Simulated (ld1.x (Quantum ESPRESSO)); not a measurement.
# F: generating and testing an ultrasoft potential, part 2 of 2

Task: generate the file, and judge it by its errors in other configurations, its logarithmic derivatives, its ghosts and its cutoff.

ld1.x (Quantum ESPRESSO) 7.5; LDA (PW92), scalar-relativistic. Step numbers count through all parts.

## (3) Testing the new file in other configurations

File F.test.in:

```
 &input
   title='F', zed=9., rel=1, dft='PW', iswitch=2,
   config='[He] 2s2 2p5 3d-2'
 /
 &test
   file_pseudo='F.UPF', nconf=10,
   configts(1)='2s2 2p5',
   configts(2)='2s2 2p4',
   configts(3)='2s2 2p3',
   configts(4)='2s2 2p2',
   configts(5)='2s2 2p1',
   configts(6)='2s1 2p5',
   configts(7)='2s1 2p6',
   configts(8)='2s2 2p5.3',
   configts(9)='2s2 2p5', lsdts(9)=1,
   configts(10)='2s2 2p4', lsdts(10)=1
 /
```

Command:

```
$ ld1.x < F.test.in > F.test.out
```

F.test.out, the pseudopotential blocks:

```text
     ---------------------- Testing the pseudopotential ----------------------

     F
     scalar relativistic calculation

     atomic number is  9.00   valence charge is  7.00
     dft =PW   lsd =0 sic =0 latt =0  beta=0.20 tr2=1.0E-14
     mesh =1105 r(mesh) =  99.76081 xmin = -7.00 dx = 0.01250

     n l     nl             e AE (Ry)        e PS (Ry)    De AE-PS (Ry)
     1 0     2S   1( 2.00)       -2.17916       -2.17920        0.00004
     2 1     2P   1( 5.00)       -0.83019       -0.83020        0.00002

     eps = 1.2E-15  iter =  4

     Etot =    -198.377594 Ry,     -99.188797 Ha,   -2699.064669 eV
     Etotps =   -53.455555 Ry,     -26.727778 Ha,    -727.299879 eV

     Ekin =      30.228559 Ry,      15.114279 Ha,     411.280495 eV
     Encl =    -115.745313 Ry,     -57.872656 Ha,   -1574.795202 eV
     Ehrt =      42.315274 Ry,      21.157637 Ha,     575.728634 eV
     Ecxc =     -14.549221 Ry,      -7.274611 Ha,    -197.952241 eV
     (Ecc =      -5.157510 Ry,      -2.578755 Ha,     -70.171493 eV)
     Epseu=       4.295146 Ry,       2.147573 Ha,      58.438435 eV

     ---------------------- End of pseudopotential test ----------------------

     ---------------------- Testing the pseudopotential ----------------------

     F
     scalar relativistic calculation

     atomic number is  9.00   valence charge is  7.00
     dft =PW   lsd =0 sic =0 latt =0  beta=0.20 tr2=1.0E-14
     mesh =1105 r(mesh) =  99.76081 xmin = -7.00 dx = 0.01250

     n l     nl             e AE (Ry)        e PS (Ry)    De AE-PS (Ry)
     1 0     2S   1( 2.00)       -3.46006       -3.46012        0.00005
     2 1     2P   1( 4.00)       -2.09172       -2.09137       -0.00036

     eps = 9.6E-15  iter =  8

     Etot =    -196.940115 Ry,     -98.470057 Ha,   -2679.506764 eV
     Etotps =   -52.018116 Ry,     -26.009058 Ha,    -707.742526 eV
     dEtot_ae =       1.437480 Ry
     dEtot_ps =       1.437439 Ry,   Delta E=       0.000041 Ry

     Ekin =      28.317085 Ry,      14.158543 Ha,     385.273571 eV
     Encl =    -105.136674 Ry,     -52.568337 Ha,   -1430.457325 eV
     Ehrt =      33.788546 Ry,      16.894273 Ha,     459.716587 eV
     Ecxc =     -13.511194 Ry,      -6.755597 Ha,    -183.829160 eV
     (Ecc =      -5.157510 Ry,      -2.578755 Ha,     -70.171493 eV)
     Epseu=       4.524121 Ry,       2.262060 Ha,      61.553801 eV

     ---------------------- End of pseudopotential test ----------------------

     ---------------------- Testing the pseudopotential ----------------------

     F
     scalar relativistic calculation

     atomic number is  9.00   valence charge is  7.00
     dft =PW   lsd =0 sic =0 latt =0  beta=0.20 tr2=1.0E-14
     mesh =1105 r(mesh) =  99.76081 xmin = -7.00 dx = 0.01250

     n l     nl             e AE (Ry)        e PS (Ry)    De AE-PS (Ry)
     1 0     2S   1( 2.00)       -4.96952       -4.96906       -0.00046
     2 1     2P   1( 3.00)       -3.61028       -3.60868       -0.00161

     eps = 8.3E-15  iter = 15

     Etot =    -194.109079 Ry,     -97.054540 Ha,   -2640.988564 eV
     Etotps =   -49.187837 Ry,     -24.593919 Ha,    -669.234616 eV
     dEtot_ae =       4.268515 Ry
     dEtot_ps =       4.267718 Ry,   Delta E=       0.000797 Ry

     Ekin =      25.128404 Ry,      12.564202 Ha,     341.889347 eV
     Encl =     -91.916111 Ry,     -45.958055 Ha,   -1250.582399 eV
     Ehrt =      25.104993 Ry,      12.552496 Ha,     341.570825 eV
     Ecxc =     -12.241285 Ry,      -6.120643 Ha,    -166.551168 eV
     (Ecc =      -5.157510 Ry,      -2.578755 Ha,     -70.171493 eV)
     Epseu=       4.736163 Ry,       2.368081 Ha,      64.438779 eV

     ---------------------- End of pseudopotential test ----------------------

     ---------------------- Testing the pseudopotential ----------------------

     F
     scalar relativistic calculation

     atomic number is  9.00   valence charge is  7.00
     dft =PW   lsd =0 sic =0 latt =0  beta=0.20 tr2=1.0E-14
     mesh =1105 r(mesh) =  99.76081 xmin = -7.00 dx = 0.01250

     n l     nl             e AE (Ry)        e PS (Ry)    De AE-PS (Ry)
     1 0     2S   1( 2.00)       -6.67111       -6.66889       -0.00222
     2 1     2P   1( 2.00)       -5.35437       -5.34953       -0.00485

     eps = 8.8E-18  iter =  7

     Etot =    -189.644761 Ry,     -94.822381 Ha,   -2580.248426 eV
     Etotps =   -44.726347 Ry,     -22.363174 Ha,    -608.532953 eV
     dEtot_ae =       8.732833 Ry
     dEtot_ps =       8.729208 Ry,   Delta E=       0.003625 Ry

     Ekin =      20.633391 Ry,      10.316696 Ha,     280.731588 eV
     Encl =     -76.360877 Ry,     -38.180438 Ha,   -1038.942656 eV
     Ehrt =      16.958010 Ry,       8.479005 Ha,     230.725476 eV
     Ecxc =     -10.800898 Ry,      -5.400449 Ha,    -146.953698 eV
     (Ecc =      -5.157510 Ry,      -2.578755 Ha,     -70.171493 eV)
     Epseu=       4.844026 Ry,       2.422013 Ha,      65.906337 eV

     ---------------------- End of pseudopotential test ----------------------

     ---------------------- Testing the pseudopotential ----------------------

     F
     scalar relativistic calculation

     atomic number is  9.00   valence charge is  7.00
     dft =PW   lsd =0 sic =0 latt =0  beta=0.20 tr2=1.0E-14
     mesh =1105 r(mesh) =  99.76081 xmin = -7.00 dx = 0.01250

     n l     nl             e AE (Ry)        e PS (Ry)    De AE-PS (Ry)
     1 0     2S   1( 2.00)       -8.54051       -8.53385       -0.00666  !
     2 1     2P   1( 1.00)       -7.30165       -7.28923       -0.01242  !

     eps = 9.3E-17  iter =  7

     Etot =    -183.332949 Ry,     -91.666474 Ha,   -2494.371840 eV
     Etotps =   -38.422464 Ry,     -19.211232 Ha,    -522.764247 eV
     dEtot_ae =      15.044645 Ry
     dEtot_ps =      15.033092 Ry,   Delta E=       0.011554 Ry

     Ekin =      14.832110 Ry,       7.416055 Ha,     201.801141 eV
     Encl =     -58.672469 Ry,     -29.336234 Ha,    -798.279604 eV
     Ehrt =       9.907062 Ry,       4.953531 Ha,     134.792449 eV
     Ecxc =      -9.247335 Ry,      -4.623667 Ha,    -125.816396 eV
     (Ecc =      -5.157510 Ry,      -2.578755 Ha,     -70.171493 eV)
     Epseu=       4.758167 Ry,       2.379084 Ha,      64.738163 eV

     ---------------------- End of pseudopotential test ----------------------

     ---------------------- Testing the pseudopotential ----------------------

     F
     scalar relativistic calculation

     atomic number is  9.00   valence charge is  7.00
     dft =PW   lsd =0 sic =0 latt =0  beta=0.20 tr2=1.0E-14
     mesh =1105 r(mesh) =  99.76081 xmin = -7.00 dx = 0.01250

     n l     nl             e AE (Ry)        e PS (Ry)    De AE-PS (Ry)
     1 0     2S   1( 1.00)       -3.47299       -3.47142       -0.00157
     2 1     2P   1( 5.00)       -2.09887       -2.09888        0.00000

     eps = 4.7E-16  iter =  9

     Etot =    -195.568878 Ry,     -97.784439 Ha,   -2660.850136 eV
     Etotps =   -50.647459 Ry,     -25.323729 Ha,    -689.093781 eV
     dEtot_ae =       2.808716 Ry
     dEtot_ps =       2.808096 Ry,   Delta E=       0.000620 Ry

     Ekin =      31.441966 Ry,      15.720983 Ha,     427.789741 eV
     Encl =    -105.590504 Ry,     -52.795252 Ha,   -1436.631996 eV
     Ehrt =      33.723505 Ry,      16.861752 Ha,     458.831657 eV
     Ecxc =     -13.520115 Ry,      -6.760057 Ha,    -183.950530 eV
     (Ecc =      -5.157510 Ry,      -2.578755 Ha,     -70.171493 eV)
     Epseu=       3.297689 Ry,       1.648845 Ha,      44.867346 eV

     ---------------------- End of pseudopotential test ----------------------

     ---------------------- Testing the pseudopotential ----------------------

     F
     scalar relativistic calculation

     atomic number is  9.00   valence charge is  7.00
     dft =PW   lsd =0 sic =0 latt =0  beta=0.20 tr2=1.0E-14
     mesh =1105 r(mesh) =  99.76081 xmin = -7.00 dx = 0.01250

     n l     nl             e AE (Ry)        e PS (Ry)    De AE-PS (Ry)
     1 0     2S   1( 1.00)       -2.21471       -2.21322       -0.00150
     2 1     2P   1( 6.00)       -0.86015       -0.86035        0.00020

     eps = 6.5E-15  iter = 10

     Etot =    -197.025824 Ry,     -98.512912 Ha,   -2680.672904 eV
     Etotps =   -52.104614 Ry,     -26.052307 Ha,    -708.919389 eV
     dEtot_ae =       1.351770 Ry
     dEtot_ps =       1.350941 Ry,   Delta E=       0.000829 Ry

     Ekin =      33.097401 Ry,      16.548701 Ha,     450.313082 eV
     Encl =    -115.884350 Ry,     -57.942175 Ha,   -1576.686909 eV
     Ehrt =      42.076412 Ry,      21.038206 Ha,     572.478748 eV
     Ecxc =     -14.525617 Ry,      -7.262809 Ha,    -197.631089 eV
     (Ecc =      -5.157510 Ry,      -2.578755 Ha,     -70.171493 eV)
     Epseu=       3.131540 Ry,       1.565770 Ha,      42.606779 eV

     ---------------------- End of pseudopotential test ----------------------

     ---------------------- Testing the pseudopotential ----------------------

     F
     scalar relativistic calculation

     atomic number is  9.00   valence charge is  7.00
     dft =PW   lsd =0 sic =0 latt =0  beta=0.20 tr2=1.0E-14
     mesh =1105 r(mesh) =  99.76081 xmin = -7.00 dx = 0.01250

     n l     nl             e AE (Ry)        e PS (Ry)    De AE-PS (Ry)
     1 0     2S   1( 2.00)       -1.84976       -1.84975       -0.00001
     2 1     2P   1( 5.30)       -0.51071       -0.51076        0.00004

     eps = 5.9E-15  iter = 10

     Etot =    -198.577940 Ry,     -99.288970 Ha,   -2701.790515 eV
     Etotps =   -53.655930 Ry,     -26.827965 Ha,    -730.026111 eV
     dEtot_ae =      -0.200346 Ry
     dEtot_ps =      -0.200374 Ry,   Delta E=       0.000028 Ry

     Ekin =      30.559871 Ry,      15.279936 Ha,     415.788232 eV
     Encl =    -118.345384 Ry,     -59.172692 Ha,   -1610.170978 eV
     Ehrt =      44.695769 Ry,      22.347885 Ha,     608.116923 eV
     Ecxc =     -14.802451 Ry,      -7.401226 Ha,    -201.397612 eV
     (Ecc =      -5.157510 Ry,      -2.578755 Ha,     -70.171493 eV)
     Epseu=       4.236265 Ry,       2.118133 Ha,      57.637324 eV

     ---------------------- End of pseudopotential test ----------------------

     ---------------------- Testing the pseudopotential ----------------------

     F
     scalar relativistic calculation

     atomic number is  9.00   valence charge is  7.00
     dft =PW   lsd =1 sic =0 latt =0  beta=0.20 tr2=1.0E-14
     mesh =1105 r(mesh) =  99.76081 xmin = -7.00 dx = 0.01250

     n l     nl             e AE (Ry)        e PS (Ry)    De AE-PS (Ry)
     1 0     2S   1( 1.00)       -2.23352       -2.23519        0.00168
     2 1     2P   1( 3.00)       -0.88314       -0.88373        0.00059
     1 0     2S   2( 1.00)       -2.11374       -2.11200       -0.00174
     2 1     2P   2( 2.00)       -0.76702       -0.76635       -0.00067

     eps = 3.5E-15  iter =  8

     Etot =    -198.406610 Ry,     -99.203305 Ha,   -2699.459451 eV
     Etotps =   -53.484887 Ry,     -26.742444 Ha,    -727.698961 eV
     dEtot_ae =      -0.029016 Ry
     dEtot_ps =      -0.029332 Ry,   Delta E=       0.000316 Ry

     Ekin =      30.260011 Ry,      15.130006 Ha,     411.708425 eV
     Encl =    -115.792603 Ry,     -57.896302 Ha,   -1575.438627 eV
     Ehrt =      42.337211 Ry,      21.168605 Ha,     576.027099 eV
     Ecxc =     -14.585616 Ry,      -7.292808 Ha,    -198.447419 eV
     (Ecc =      -5.157510 Ry,      -2.578755 Ha,     -70.171493 eV)
     Epseu=       4.296111 Ry,       2.148055 Ha,      58.451561 eV

     ---------------------- End of pseudopotential test ----------------------

     ---------------------- Testing the pseudopotential ----------------------

     F
     scalar relativistic calculation

     atomic number is  9.00   valence charge is  7.00
     dft =PW   lsd =1 sic =0 latt =0  beta=0.20 tr2=1.0E-14
     mesh =1105 r(mesh) =  99.76081 xmin = -7.00 dx = 0.01250

     n l     nl             e AE (Ry)        e PS (Ry)    De AE-PS (Ry)
     1 0     2S   1( 1.00)       -3.57113       -3.57485        0.00372
     2 1     2P   1( 3.00)       -2.20563       -2.20645        0.00082
     1 0     2S   2( 1.00)       -3.29539       -3.29093       -0.00446
     2 1     2P   2( 1.00)       -1.92429       -1.92193       -0.00236

     eps = 4.6E-15  iter = 11

     Etot =    -197.080076 Ry,     -98.540038 Ha,   -2681.411028 eV
     Etotps =   -52.159660 Ry,     -26.079830 Ha,    -709.668334 eV
     dEtot_ae =       1.297519 Ry
     dEtot_ps =       1.295895 Ry,   Delta E=       0.001624 Ry

     Ekin =      28.458514 Ry,      14.229257 Ha,     387.197806 eV
     Encl =    -105.346339 Ry,     -52.673170 Ha,   -1433.309964 eV
     Ehrt =      33.875624 Ry,      16.937812 Ha,     460.901346 eV
     Ecxc =     -13.679998 Ry,      -6.839999 Ha,    -186.125852 eV
     (Ecc =      -5.157510 Ry,      -2.578755 Ha,     -70.171493 eV)
     Epseu=       4.532539 Ry,       2.266269 Ha,      61.668330 eV

     ---------------------- End of pseudopotential test ----------------------
```

Excitation and ionisation energies from 2s2 2p5, with the error of the potential. Spin-polarised rows fill open shells by Hund's rule and count from the unpolarised reference.

```csv
valence configuration,charge,ΔE all-electron (eV),error AE − PS (meV)
2s2 2p4,+1,19.558,+0.6
2s2 2p3,+2,58.076,+11
2s2 2p2,+3,118.816,+49
2s2 2p1,+4,204.693,+157
2s1 2p5,+1,38.215,+8.4
2s1 2p6,0,18.392,+11
2s2 2p5.3,-0.3,-2.726,+0.4
2s2 2p5 (spin-polarised),0,-0.395,+4.3
2s2 2p4 (spin-polarised),+1,17.654,+22
```

## (4) Scattering by logarithmic derivatives

Taken from the files of the generation run. The phase is arctan(r·u′/u) with u = r·R, unwrapped, with energies in Ry. A pole is an energy at which the radial function vanishes at the test radius. The pseudo phase is shifted by a multiple of π to meet the all-electron one at the reference energy. Levels narrower than the energy grid can be missing from the poles. The last column is the largest difference on the grid between −1 and +1 Ry.

| channel | radius (bohr) | reference (Ry) | poles AE | poles PS | window around the reference with phases within 0.05 rad (Ry) | largest difference near zero (rad) |
| --- | --- | --- | --- | --- | --- | --- |
| s | 1.00 | -2.18 | none | none | the whole range | 0.000 |
| p | 1.00 | -0.83 | 4.49 | 4.48 | the whole range | 0.000 |
| d | 1.00 | 0.50 | none | none | the whole range | 0.000 |

Phases (rad) along the scan:

```csv
E (Ry),s AE,s PS,d AE,d PS
-4.00,0.317,0.316,1.229,1.229
-3.52,0.106,0.106,1.221,1.221
-3.04,-0.133,-0.133,1.211,1.211
-2.56,-0.378,-0.378,1.201,1.201
-2.08,-0.603,-0.603,1.190,1.190
-1.60,-0.791,-0.791,1.179,1.179
-1.12,-0.942,-0.942,1.166,1.166
-0.64,-1.061,-1.061,1.152,1.152
-0.16,-1.155,-1.155,1.137,1.137
0.32,-1.230,-1.231,1.120,1.120
0.80,-1.292,-1.292,1.102,1.102
1.28,-1.342,-1.342,1.082,1.082
1.76,-1.384,-1.385,1.059,1.059
2.24,-1.421,-1.421,1.034,1.034
2.72,-1.452,-1.452,1.006,1.006
3.20,-1.479,-1.480,0.974,0.974
3.68,-1.504,-1.504,0.937,0.937
4.16,-1.525,-1.526,0.895,0.895
4.64,-1.545,-1.546,0.846,0.846
```

## (5) Cutoff and ghost test in a Bessel basis

A separate test, outside the generator: the pseudo-atom's Hamiltonian at the reference potential is diagonalised in spherical Bessel functions j_l(qr) that vanish at 20 bohr, with q² up to the cutoff.

All-electron valence levels (Ry): 2s -2.1792, 2p -0.8302. The lowest levels of each channel (Ry) by cutoff; the last column sums, over occupied levels, occupation times the distance from the level at 400 Ry. A positive value at high cutoff is not a bound level.

```
cutoff (Ry)     s #1     p #1    d #1    f #1  Σ f·Δε (mRy)
          8  -1.9548  -0.0138  0.0805  0.1210        4532.2
         15  -2.1394  -0.1548  0.0805  0.1210        3457.6
         21  -2.1732  -0.2877  0.0805  0.1210        2725.7
         35  -2.1789  -0.6160  0.0805  0.1210        1072.5
         45  -2.1790  -0.7344  0.0805  0.1210         480.6
         60  -2.1790  -0.8027  0.0805  0.1210         139.0
         80  -2.1791  -0.8275  0.0805  0.1210          14.7
         90  -2.1792  -0.8293  0.0805  0.1210           5.4
        110  -2.1793  -0.8300  0.0805  0.1210           1.9
        140  -2.1793  -0.8301  0.0805  0.1210           1.3
        160  -2.1793  -0.8303  0.0805  0.1210           0.5
        200  -2.1793  -0.8303  0.0805  0.1210           0.2
        400  -2.1794  -0.8304  0.0805  0.1210           0.0
```

The sum stays within 10 mRy from 90 Ry and within 1 mRy from 160 Ry. The sum leaves out empty levels, which can need more. Ghost test: no level below the all-electron spectrum of its channel (s, p, d, f tested).

## (6) Results

This closing draws on all 2 parts.

```
                                                quantity                  value
               cutoffs for 10 and 1 mRy, occupied levels       90 Ry and 160 Ry
                                            bound ghosts             none found
         largest test error (AE − PS), unpolarised tests  +157 meV, for 2s2 2p1
largest phase difference near zero energy, channels read              0.000 rad
         lowest eigenvalue of the overlap (Bessel basis)              0.503 (d)
```

In words: The worst unpolarised test, 2s2 2p1, is off by 157 meV on 204.7 eV; by total energies transferability rates as fair for so large an energy. That test lies far up in energy; among those under 40 eV, nearer to bonding, the largest error is 11 meV. It counts as hard, with 90 Ry needed at the looser tolerance. The slowest occupied level is 2p: taken alone it needs 100 Ry to come within 1 mRy, against 30 Ry for 2s. It is free of bound ghosts as far as tested. Near zero energy the phases of the channels with partial waves agree within 0.001 rad.

Timing: the run behind this needed 1.8 s on one thread (processor not recorded).
